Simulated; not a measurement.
**ZrV3Se: from a guess to a relaxed structure**

The task: take a trial cell of ZrV3Se to zero force and stress.

Computed with an electronic-structure code (DFT PBE, scalar-relativistic, plane waves, PAW, unless a step's input says otherwise).

1 further run of the same task is left out (it didn't finish).

## 1. Starting point

Symmetry: Pm-3m, No. 221, cubic system. The conventional cell has a = 4.529 Å, b = 4.529 Å, c = 4.529 Å, α = 90.00°, β = 90.00°, γ = 90.00°. Around Zr (site symmetry m-3m) lie 6 V at 2.26 Å. V (site symmetry 4/mmm) has 2 Zr at 2.26 Å and 8 V at 3.20 Å and 4 Se at 3.20 Å in its first shell of neighbours. Se (site symmetry m-3m) has 12 V at 3.20 Å in its first shell of neighbours.

Structure file:

```xyz
5
Lattice="4.5286 0.0000 0.0000 0.0000 4.5286 0.0000 0.0000 0.0000 4.5286" Properties=species:S:1:pos:R:3 pbc="T T T"
Zr    2.2643    2.2643    2.2643
V     0.0000    2.2643    2.2643
V     2.2643    0.0000    2.2643
V     2.2643    2.2643    0.0000
Se    0.0000    0.0000    0.0000
```

The cell is invented: species swapped into a database cell of Sc3InB (Pm-3m, No. 221), with V on the Sc sites, Se on the In sites and Zr on the B sites. The dimensions are guesses.

## 2. A first look at the guess

Input file input.yaml:

```yaml
crystal:
  lattice:
    - [4.5286128, 0.0, 0.0]
    - [0.0, 4.5286128, 0.0]
    - [0.0, 0.0, 4.5286128]
  atoms:
    - { symbol: Zr, position: [0.5, 0.5, 0.5] }
    - { symbol: V, position: [0.0, 0.5, 0.5], spin: -2.0 }
    - { symbol: V, position: [0.5, 0.0, 0.5], spin: 2.0 }
    - { symbol: V, position: [0.5, 0.5, 0.0], spin: 2.0 }
    - { symbol: Se, position: [0.0, 0.0, 0.0] }
basis:
  ecutwfc: 420
kpoints:
  mp_grid: { grid: [4, 4, 4] }
hamiltonian:
  xc: pbe
scf:
  occupations: { method: gaussian, width: 0.1 }
  lower_state_search: "off"
output:
  forces: true
  stress: true
  eigenvalues: true
  populations: true
magnetization:
  spin_polarized: true
```

Launch:

```console
dft run input.yaml --threads 1 --pin off --max-ram 2560MiB --backend cpu --events-out ev --progress --plain --runs-dir out
```

Standard output (excerpt; [...] marks lines left out):

```text
Warning: RAYON_NUM_THREADS=1 ignored (pool sized by the plan → 1); use --threads N
[...]
Pseudopotentials: kind: paw
Pseudopotential: Zr, paw, valence charge 12, recommended cutoff 420 eV (normal), Zr.paw
Pseudopotential: V, paw, valence charge 13, recommended cutoff 420 eV (normal), V.paw
Pseudopotential: Se, paw, valence charge 16, recommended cutoff 420 eV (normal), Se.paw
Functional definition: PBE
[...]
Crystal: 5 atoms, lattice volume = 92.874 Å³
Basis set: ecut = 420 eV, 1839 PW (Γ), exchange–correlation on 64×64×64 points (8 copies of the dense FFT grid, shifted against one another)
Bands: 44, of which v1, the nominal top of the filled ones, is band 34 counted from 1 (33 counted from 0)
Symmetry: 16 space group operations
Space group: P4/mmm (ITA 123), of the structure as read, at distance tolerance 4.5e-5 Å
Magnetic group: BNS 123.339 (UNI 999), of the structure as read, at distance tolerance 4.5e-5 Å
k-points: 18 of 64
[...]
Starting moments: Σ|m| = 6 μB on 3 of 5 sites
[...]
SCF iter   1: F=—  HF=-18402.675439 eV  |F-HF|=—  |Δ(HF+E_count)|=         —  Δρ=9.73e-2 (↑9.30e-2 ↓9.73e-2)  dr2=1.13e2  dr2_m=5.64e-1  M=1.898 μB ∫|m|=5.182 μB  β_m=0.30  ethr=3.10e-3  ⟨swp⟩=5.2  Hψ=5048  notcnv=0
[...]
spin=Collinear: Kerker preconditioning applied to the charge; magnetization (m = ρ↑ − ρ↓) channel mixes plain (no charge-response kernel on spin).
[...]
SCF converged after 24 iterations
an eigenvalue changed by more than its tolerance at an iteration that met the thresholds in force, so the SCF went on 1 time: the last check found none over its tolerance
Magnetization: 0.0569 μB (33.5285 up, 33.4715 down)
Absolute magnetization: 2.3301 μB (∫|ρ↑−ρ↓|, with the PAW one-centre terms)
Spin contamination: 0.6102 ħ² per cell (⟨S²⟩ above its minimum at these occupations)
Per-site moments (μB) at R_I (Å): [(-0.006539607217652261, 0.9340263900000001), (-0.8368646406923806, 0.9340263900000001), (0.45353333322581885, 0.9340263900000001), (0.4535333332258196, 0.9340263900000001), (-0.005616747626574155, 1.320912788352382)]
Free energy (F): -18382.058163 eV
[...]
E sigma→0 (E₀):  -18382.044553 eV
Entropy (-TS):   -0.027221 eV (-5.444 meV/atom)
Fermi energy:    13.095820 eV
[...]
--- Forces (eV/Å), atoms counted from 1 ---
  atom   1  Zr    -0.00000000     0.00000000     0.00000000
  atom   2  V     -0.00000000     0.00000000     0.00000000
  atom   3  V     -0.00000000     0.00000000     0.00000000
  atom   4  V     -0.00000000     0.00000000     0.00000000
  atom   5  Se     0.00000000    -0.00000000     0.00000000
[...]
--- Stress (GPa, compression-positive) ---
        8.714651       0.000000       0.000000
        0.000000       8.154914       0.000000
        0.000000       0.000000       8.154914
  P = ⅓ Tr σ = 8.3415 GPa (83.415 kbar)
--- Band table (eV; the first three rows and the last of 36) ---
[...]
--- Löwdin populations: 5 sites ---
  site symbol       q [e]    m [muB]
     0     Zr     12.5383    -0.0152
     1      V     12.5972    -1.1300
     2      V     12.6078     0.6063
     3      V     12.6078     0.6063
     4     Se     16.2920    -0.0056
  spilling = 0.005328 (of n_electrons = 67.000000)
```

Wall time 20 s (1 thread of Arm Neoverse V2, shared host); peak memory 0.46 GiB.

Site by site:

```csv
atom,moment in the atom's sphere (μB),Löwdin electrons
Zr1,-0.01,12.54
V2,-0.84,12.60
V3,0.45,12.61
V4,0.45,12.61
Se5,-0.01,16.29
```

The Löwdin counts miss 0.36 of the 67 electrons, which the atomic orbitals do not span, so they are no charges.

Read-out: pressure 8.3 GPa, largest force 0.00 eV/Å, gap on this mesh none (metal). A cheap, loose relaxation comes first.

## 3. Coarse relaxation

input.yaml: that of step 2 with these lines changed.

```diff
@@ -27 +27,6 @@
   spin_polarized: true
+relax:
+  adjacent_minimum: "off"
+  f_tol: 0.04
+  max_steps: 70
+  cell: { stress_tol: 0.4 }
```

Launch:

```console
dft run input.yaml --threads 1 --pin off --max-ram 2560MiB --backend cpu --events-out ev --progress --plain --runs-dir out
```

Standard output:

```text
Warning: RAYON_NUM_THREADS=1 ignored (pool sized by the plan → 1); use --threads N
Engine: dft, aarch64-unknown-linux-gnu
[... 5 set-up lines as earlier in the session ...]
  parameter kappa = 0.804
  parameter beta = 0.06672455060314922
  exchange = pbe_x(kappa = kappa, mu = beta*pi^2/3)
  correlation = pbe_c(beta = beta)
Crystal: 5 atoms, lattice volume = 92.874 Å³
Basis set: ecut = 420 eV, 1839 PW (Γ), exchange–correlation on 64×64×64 points (8 copies of the dense FFT grid, shifted against one another)
Bands: 44, of which v1, the nominal top of the filled ones, is band 34 counted from 1 (33 counted from 0)
[... 2 set-up lines as earlier in the session ...]
Magnetic group: BNS 123.339 (UNI 999), of the structure as read, at distance tolerance 4.5e-5 Å
k-points: 18 of 64
Non-local potential: Zr, projectors of the file, l = 0: 3, l = 1: 2, l = 2: 2, l = 3: 2
Non-local potential: V, projectors of the file, l = 0: 3, l = 1: 2, l = 2: 3, l = 3: 1
Non-local potential: Se, projectors of the file, l = 0: 2, l = 1: 2, l = 2: 3, l = 3: 1
PAW form: soft (Blöchl's): semilocal exchange-correlation on the pseudo side does not see the compensation charge
PAW one-centre angular grid: Zr, 590 points (default); XC on 64 Gauss nodes
PAW one-centre angular grid: V, 590 points (default); XC on 64 Gauss nodes
PAW one-centre angular grid: Se, 590 points (default); XC on 64 Gauss nodes
Initial density: superposition of atomic densities (chi_scale 0.1, normalization cell, long waves kept (reshape's long-wave potential 0.00 eV rms))
Starting moments: Σ|m| = 6 μB on 3 of 5 sites
Initial wavefunctions: pseudopotential atomic-orbital guess
Functional: x = pbe(κ = 0.804, μ = 0.2195149727645171), c = pbe(β = 0.06672455060314922)
SCF iter   1: F=—  HF=-18402.675379 eV  |F-HF|=—  |Δ(HF+E_count)|=         —  Δρ=9.73e-2 (↑9.30e-2 ↓9.73e-2)  dr2=1.13e2  dr2_m=5.64e-1  M=1.898 μB ∫|m|=5.183 μB  β_m=0.30  ethr=3.10e-3  ⟨swp⟩=5.2  Hψ=5043  notcnv=0
preconditioner: auto → Kerker (q_TF=auto, 2.584 Å⁻¹)  [metal: Δε(μ)=0.005 eV  Ē_g=4.392 eV  σ=0.100 eV  W_gap=0.03  n_scr=26 (ndim 8)  ℏωp=19.3 eV  f_vac=0.000  D(μ)=9.98/eV (n_scr^D=146)]
spin=Collinear: Kerker preconditioning applied to the charge; magnetization (m = ρ↑ − ρ↓) channel mixes plain (no charge-response kernel on spin).
SCF iter   2: F=—  HF=-18390.303871 eV  |F-HF|=—  |Δ(HF+E_count)|=    1.24e1  Δρ=6.46e-2 (↑5.79e-2 ↓6.46e-2)  dr2=4.52e1  dr2_m=5.50e-1  M=1.793 μB ∫|m|=4.867 μB  β_m=0.30  ethr=3.10e-3  ⟨swp⟩=2.9  Hψ=3334  notcnv=0  defer=112
SCF iter   3: F=—  HF=-18382.881592 eV  |F-HF|=—  |Δ(HF+E_count)|=    7.42e0  Δρ=7.16e-2 (↑7.16e-2 ↓3.30e-2)  dr2=1.07e1  dr2_m=1.06e0  M=0.573 μB ∫|m|=4.337 μB  β_m=0.30  ethr=3.10e-3  ⟨swp⟩=4.0  Hψ=3702  notcnv=0  defer=78
SCF iter   4: F=—  HF=-18382.356361 eV  |F-HF|=—  |Δ(HF+E_count)|=   5.25e-1  Δρ=2.93e-2 (↑2.83e-2 ↓2.93e-2)  dr2=1.18e0  dr2_m=4.10e-1  M=1.153 μB ∫|m|=4.277 μB  β_m=0.30  ethr=3.10e-3  ⟨swp⟩=2.0  Hψ=2148  notcnv=0  defer=85
SCF iter   5: F=—  HF=-18382.030282 eV  |F-HF|=—  |Δ(HF+E_count)|=   3.26e-1  Δρ=1.92e-2 (↑1.49e-2 ↓1.92e-2)  dr2=4.25e-1  dr2_m=1.55e-1  M=1.145 μB ∫|m|=4.397 μB  β_m=1.00  ethr=1.76e-3  ⟨swp⟩=2.3  Hψ=2923  notcnv=0  defer=85
SCF iter   6: F=—  HF=-18382.020752 eV  |F-HF|=—  |Δ(HF+E_count)|=   9.53e-3  Δρ=7.16e-3 (↑5.98e-3 ↓7.16e-3)  dr2=1.35e-1  dr2_m=4.28e-3  M=1.074 μB ∫|m|=4.344 μB  β_m=0.30  ethr=6.34e-4  ⟨swp⟩=2.7  Hψ=3099  notcnv=0  defer=83
SCF iter   7: F=—  HF=-18382.010156 eV  |F-HF|=—  |Δ(HF+E_count)|=   1.06e-2  Δρ=6.47e-3 (↑6.47e-3 ↓3.74e-3)  dr2=3.43e-2  dr2_m=1.68e-2  M=0.975 μB ∫|m|=4.181 μB  β_m=0.30  ethr=2.02e-4  ⟨swp⟩=2.0  Hψ=2796  notcnv=0  defer=83
Mixer restart at iter 7: flushing history
spin-set hold released at iteration 7 (site moments contracting): the magnetisation degrees of freedom join the quasi-Newton model from the next iteration; the mixer history was flushed
SCF iter   8: F=—  HF=-18382.013508 eV  |F-HF|=—  |Δ(HF+E_count)|=   3.35e-3  Δρ=5.29e-3 (↑3.93e-3 ↓5.29e-3)  dr2=2.27e-2  dr2_m=1.42e-2  M=0.962 μB ∫|m|=4.114 μB  β_m=0.65  ethr=5.12e-5  ⟨swp⟩=2.0  Hψ=2121  notcnv=0  defer=83
SCF iter   9: F=—  HF=-18382.035690 eV  |F-HF|=—  |Δ(HF+E_count)|=   2.22e-2  Δρ=1.08e-2 (↑1.08e-2 ↓6.15e-3)  dr2=2.95e-1  dr2_m=2.49e-2  M=0.759 μB ∫|m|=3.943 μB  β_m=0.46  ethr=3.39e-5  ⟨swp⟩=2.1  Hψ=2864  notcnv=0  defer=83  recentre
SCF iter  10: F=—  HF=-18382.031602 eV  |F-HF|=—  |Δ(HF+E_count)|=   4.09e-3  Δρ=5.27e-3 (↑3.64e-3 ↓5.27e-3)  dr2=2.58e-2  dr2_m=1.33e-2  M=0.794 μB ∫|m|=3.812 μB  β_m=0.49  ethr=3.39e-5  ⟨swp⟩=2.1  Hψ=2894  notcnv=0  defer=83
SCF iter  11: F=—  HF=-18382.043801 eV  |F-HF|=—  |Δ(HF+E_count)|=   1.22e-2  Δρ=3.38e-3 (↑2.34e-3 ↓3.38e-3)  dr2=8.34e-3  dr2_m=5.64e-3  M=0.545 μB ∫|m|=3.450 μB  β_m=0.64  ethr=3.39e-5  ⟨swp⟩=2.1  Hψ=3030  notcnv=0  defer=80
SCF iter  12: F=—  HF=-18382.049131 eV  |F-HF|=—  |Δ(HF+E_count)|=   5.33e-3  Δρ=3.01e-3 (↑3.01e-3 ↓1.63e-3)  dr2=3.72e-3  dr2_m=4.17e-3  M=0.394 μB ∫|m|=3.184 μB  β_m=0.53  ethr=1.24e-5  ⟨swp⟩=2.3  Hψ=2379  notcnv=0  defer=80
SCF iter  13: F=—  HF=-18382.053815 eV  |F-HF|=—  |Δ(HF+E_count)|=   4.68e-3  Δρ=1.21e-3 (↑1.21e-3 ↓1.01e-3)  dr2=5.41e-4  dr2_m=9.26e-4  M=0.233 μB ∫|m|=2.889 μB  β_m=0.89  ethr=5.55e-6  ⟨swp⟩=2.2  Hψ=2670  notcnv=0  defer=80
SCF iter  14: F=—  HF=-18382.056468 eV  |F-HF|=—  |Δ(HF+E_count)|=   2.65e-3  Δρ=7.99e-4 (↑6.61e-4 ↓7.99e-4)  dr2=2.60e-4  dr2_m=3.97e-4  M=0.133 μB ∫|m|=2.668 μB  β_m=0.94  ethr=8.08e-7  ⟨swp⟩=2.9  Hψ=2914  notcnv=0  defer=80
SCF iter  15: F=—  HF=-18382.057460 eV  |F-HF|=—  |Δ(HF+E_count)|=   9.91e-4  Δρ=7.28e-4 (↑7.22e-4 ↓7.28e-4)  dr2=2.94e-4  dr2_m=3.70e-4  M=0.050 μB ∫|m|=2.442 μB  β_m=0.97  ethr=3.89e-7  ⟨swp⟩=3.0  Hψ=3058  notcnv=0  defer=80
SCF iter  16: F=—  HF=-18382.057725 eV  |F-HF|=—  |Δ(HF+E_count)|=   2.65e-4  Δρ=5.55e-4 (↑5.55e-4 ↓5.27e-4)  dr2=1.85e-4  dr2_m=1.83e-4  M=0.089 μB ∫|m|=2.491 μB  β_m=0.88  ethr=3.89e-7  ⟨swp⟩=2.4  Hψ=2793  notcnv=0  defer=80
SCF iter  17: F=—  HF=-18382.057941 eV  |F-HF|=—  |Δ(HF+E_count)|=   2.16e-4  Δρ=4.85e-4 (↑2.52e-4 ↓4.85e-4)  dr2=5.99e-4  dr2_m=4.49e-5  M=0.050 μB ∫|m|=2.369 μB  β_m=0.83  ethr=2.76e-7  ⟨swp⟩=2.9  Hψ=2846  notcnv=0  defer=80
SCF iter  18: F=—  HF=-18382.057929 eV  |F-HF|=—  |Δ(HF+E_count)|=   1.23e-5  Δρ=2.17e-4 (↑2.17e-4 ↓1.70e-4)  dr2=1.25e-4  dr2_m=1.45e-5  M=0.045 μB ∫|m|=2.359 μB  β_m=0.83  ethr=2.76e-7  ⟨swp⟩=2.0  Hψ=1787  notcnv=0  defer=80
SCF iter  19: F=—  HF=-18382.057953 eV  |F-HF|=—  |Δ(HF+E_count)|=   2.44e-5  Δρ=1.36e-4 (↑7.47e-5 ↓1.36e-4)  dr2=7.08e-6  dr2_m=8.38e-6  M=0.049 μB ∫|m|=2.346 μB  β_m=0.92  ethr=1.87e-7  ⟨swp⟩=1.9  Hψ=1673  notcnv=0  defer=80
SCF iter  20: F=—  HF=-18382.058163 eV  |F-HF|=—  |Δ(HF+E_count)|=   2.10e-4  Δρ=1.21e-4 (↑1.21e-4 ↓3.64e-5)  dr2=1.89e-5  dr2_m=2.98e-6  M=0.051 μB ∫|m|=2.327 μB  β_m=0.92  ethr=1.06e-8  ⟨swp⟩=2.9  Hψ=2914  notcnv=0  defer=81
SCF iter  21: F=—  HF=-18382.058162 eV  |F-HF|=—  |Δ(HF+E_count)|=   9.38e-7  Δρ=3.16e-5 (↑3.16e-5 ↓2.72e-5)  dr2=9.23e-7  dr2_m=5.74e-7  M=0.054 μB ∫|m|=2.326 μB  β_m=0.96  ethr=1.06e-8  ⟨swp⟩=2.3  Hψ=2242  notcnv=0  defer=81
SCF iter  22: F=—  HF=-18382.058163 eV  |F-HF|=—  |Δ(HF+E_count)|=   1.06e-6  Δρ=1.36e-5 (↑7.97e-6 ↓1.36e-5)  dr2=2.50e-7  dr2_m=5.49e-8  M=0.056 μB ∫|m|=2.327 μB  β_m=0.98  ethr=1.38e-9  ⟨swp⟩=2.2  Hψ=2696  notcnv=0  defer=81
SCF iter  23: F=-18382.058163 eV  HF=-18382.058163 eV  |F-HF|=2.09e-8  |Δ(HF+E_count)|=   1.12e-7  Δρ=3.16e-6 (↑3.16e-6 ↓2.21e-6)  dr2=2.72e-8  dr2_m=2.30e-9  M=0.057 μB ∫|m|=2.329 μB  ethr=1.49e-10  ⟨swp⟩=10.4  Hψ=6129  notcnv=0
SCF 1 converged in 23 iterations: F = -18382.058163 eV  dr2 = 2.72e-8
relax step   1: F+E_penalty+E_count = -18382.05816303 eV  Δ(F+E_penalty+E_count) = +0.000e0 eV  max|allowed force component| = 4.039e-29 eV/Å  Δτ_max = 0.0000 Å  P = +8.341 GPa  Ω = 92.874 Å³  (23 SCF iters, dr2 threshold 1.00e-7 eV, accepted)
[... 30 lines left out ...]
relax step   2: F+E_penalty+E_count = -18382.29377369 eV  Δ(F+E_penalty+E_count) = -2.356e-1 eV  max|allowed force component| = 5.270e-29 eV/Å  Δτ_max = 0.0000 Å  P = +3.382 GPa  Ω = 99.662 Å³  energy of the carried Pulay correction = -1.856e-3 eV  (19 SCF iters, dr2 threshold 5.00e-7 eV, accepted)
[... 22 lines left out ...]
relax step   3: F+E_penalty+E_count = -18382.36459394 eV  Δ(F+E_penalty+E_count) = -7.082e-2 eV  max|allowed force component| = 5.112e-29 eV/Å  Δτ_max = 0.0000 Å  P = +0.643 GPa  Ω = 105.011 Å³  energy of the carried Pulay correction = -3.230e-3 eV  (15 SCF iters, dr2 threshold 5.00e-7 eV, accepted)
[... 19 lines left out ...]
relax step   4: F+E_penalty+E_count = -18382.36842358 eV  Δ(F+E_penalty+E_count) = -3.830e-3 eV  max|allowed force component| = 1.104e-29 eV/Å  Δτ_max = 0.0000 Å  P = -0.227 GPa  Ω = 106.661 Å³  energy of the carried Pulay correction = -3.639e-3 eV  (12 SCF iters, dr2 threshold 5.00e-7 eV, accepted)
[... 14 lines left out ...]
relax step   5: F+E_penalty+E_count = -18382.37375522 eV  Δ(F+E_penalty+E_count) = -5.332e-3 eV  max|allowed force component| = 1.136e-29 eV/Å  Δτ_max = 0.0000 Å  P = -0.150 GPa  Ω = 106.661 Å³  stress off target by 1.60e-1 GPa  SCF on the basis re-selected at this cell (its energy is not comparable with the rows above)  (9 SCF iters)
basis re-selected at this cell: Δ(F+E_penalty+E_count) = -5.332e-3 eV, ΔP = +0.077 GPa vs the last step (what re-selecting the basis moved, of the pressure what is left beyond the Pulay correction that the steps carried, after the strain that the cell walked since its last selection, with what the two solves' SCF thresholds leave and, on support functions, any second-order correction that the steps lacked; it is no measure of the basis error at this ecutwfc). This SCF's stress stands 1.60e-1 GPa from its target on what of the cell is left free (relax.cell.stress_tol is 4.00e-1 GPa) and its largest allowed force component is 1.14e-29 eV/Å (relax.f_tol is 4.00e-2 eV/Å): within both
SCF converged after 9 iterations
Magnetization: 1.9552 μB (34.4776 up, 32.5224 down)
Absolute magnetization: 5.4773 μB (∫|ρ↑−ρ↓|, with the PAW one-centre terms)
Spin contamination: 1.3400 ħ² per cell (⟨S²⟩ above its minimum at these occupations)
Per-site moments (μB) at R_I (Å): [(-0.04588938144522853, 0.9675850751225725), (-1.2777092580438876, 0.9675850751225725), (1.4222956694849884, 0.9834411923421514), (1.4222956694849895, 0.9834411923421514), (-0.034158222442080596, 1.3796294634412918)]
Free energy (F): -18382.373755 eV
Harris-Foulkes:  -18382.373755 eV  (|F-HF|=1.60e-10)
Internal energy: -18382.345980 eV  (E = F + TS)
E sigma→0 (E₀):  -18382.359868 eV
Entropy (-TS):   -0.027775 eV (-5.555 meV/atom)
Fermi energy:    10.970447 eV
--- Per-component energies (eV) ---
  E_band       = -1137.106377
  E_kinetic    = 1460.545616
  E_local      = -6954.644901  (includes V_loc(G=0)·N_el)
  E_nonlocal   = -628.786909
  E_hartree    = 3118.677641
  E_xc         = -650.704040
  E_vxc        = -776.576430  (∫ρ·V_xc dr)
  E_paw        = -8216.546824  (= ΣΔE_a)
  E_vpaw       = -475.002365  (= ΣTr[D̂ρ^β])
  E_aug_tail   = 0.000245  (compensation charges beyond the density's cutoff)
  E_ewald      = -6510.886809
  E_smearing   = -0.027775  (= −TS)
  E_closure    = 0.000000  (closes the sum)
  Σ components = -18382.373755   (vs F -18382.373755, Δ=0.00e0)
--- Forces (eV/Å), atoms counted from 1 ---
  atom   1  Zr     0.00000000    -0.00000000     0.00000000
  atom   2  V      0.00000000     0.00000000     0.00000000
  atom   3  V      0.00000000     0.00000000     0.00000000
  atom   4  V      0.00000000     0.00000000     0.00000000
  atom   5  Se     0.00000000     0.00000000     0.00000000
  max |Σ_I F_I| component: 3.47e-29 eV/Å
--- Stress (GPa, compression-positive) ---
       -0.129849       0.000000       0.000000
        0.000000      -0.159809       0.000000
        0.000000       0.000000      -0.159809
  P = ⅓ Tr σ = -0.1498 GPa (-1.498 kbar)
--- Band table (eV; the first three rows and the last of 36) ---
  k-point 0 ↑: bands = ["-53.8664", "-53.8572", "-52.3532", "-37.4026", "-37.4018", "-37.3898", "-37.3898", "-37.3854", "-36.5039", "-27.8368", "-27.8368", "-27.7884", "-27.7761", "-27.7315", "-27.7315", "-26.5801", "-26.1646", "-26.1646", "-14.7023", "-14.6837", "-14.6837", "-2.0328", "7.3596", "7.7779", "8.0101", "8.0101", "8.2503", "8.2503", "8.2893", "8.3128", "8.4320", "9.4615", "9.8719", "10.4975", "10.9905", "10.9905", "11.6069", "12.0516", "12.0516", "12.3339", "12.3339", "13.9884", "14.2130", "15.1256"]
[... 3 lines left out ...]
--- Relaxed structure (4 steps of the walk, 4 accepted, 1 SCFs on fresh bases) ---
  F+E_penalty+E_count = -18382.37375522 eV   max|allowed force component| = 1.136e-29 eV/Å   (the final SCF, on the basis selected at the relaxed cell)
  cell:  # Å, volume = 106.6606 Å³
    - [4.691321576351867, -1.1555579666323415e-33, 0.0]
    - [-1.1555579666323415e-33, 4.768199720446795, -1.9259299443872356e-34]
    - [0.0, -1.9259299443872356e-34, 4.768199720446795]
  atoms:
    - { symbol: Zr, position: [0.5, 0.5, 0.5] }
    - { symbol: V, position: [-3.763730917297023e-34, 0.5, 0.5] }
    - { symbol: V, position: [0.5, 1.5316736872121534e-34, 0.5] }
    - { symbol: V, position: [0.5, 0.5, 0.0] }
    - { symbol: Se, position: [-1.318369021878053e-34, -1.6944763134017313e-35, 0.0] }
--- Löwdin populations: 5 sites ---
  site symbol       q [e]    m [muB]
     0     Zr     12.5757    -0.1008
     1      V     12.5804    -1.7179
     2      V     12.5540     1.8962
     3      V     12.5540     1.8962
     4     Se     16.3989    -0.0548
  spilling = 0.005029 (of n_electrons = 67.000000)
```

Run time: 77 s. Hardware: 1 thread of Arm Neoverse V2, shared host; peak memory 0.5 GiB.

Relaxation path:

| step | energy from step 1 (eV/cell) | largest force component (eV/Å) | pressure (GPa) | volume (Å³) |
| --- | --- | --- | --- | --- |
| 1 | 0.0000 | 0.0000 | 8.34 | 92.87 |
| 2 | -0.2356 | 0.0000 | 3.38 | 99.66 |
| 3 | -0.3064 | 0.0000 | 0.64 | 105.01 |
| 4 | -0.3103 | 0.0000 | -0.23 | 106.66 |
| 5 | -0.3156 | 0.0000 | -0.15 | 106.66 |

Step 1 is the start. Step 5 repeats the geometry before it on a plane-wave basis chosen anew for that cell, so its energy need not be comparable with the rows above.

|  | before | after | change |
| --- | --- | --- | --- |
| a (Å) | 4.529 | 4.691 | +3.6 % |
| b (Å) | 4.529 | 4.768 | +5.3 % |
| c (Å) | 4.529 | 4.768 | +5.3 % |
| volume (Å³/atom) | 18.57 | 21.33 | +14.8 % |
| shortest distance (Å) | 2.264 | 2.346 | +3.6 % |
| space group (0.01 Å) | Pm-3m | P4/mmm | changed |

Site by site:

```csv
atom,moment in the atom's sphere (μB),Löwdin electrons
Zr1,-0.05,12.58
V2,-1.28,12.58
V3,1.42,12.55
V4,1.42,12.55
Se5,-0.03,16.40
```

The Löwdin counts miss 0.34 of the 67 electrons, which the atomic orbitals do not span, so they are no charges.

(Continued in part 2 of 2.)
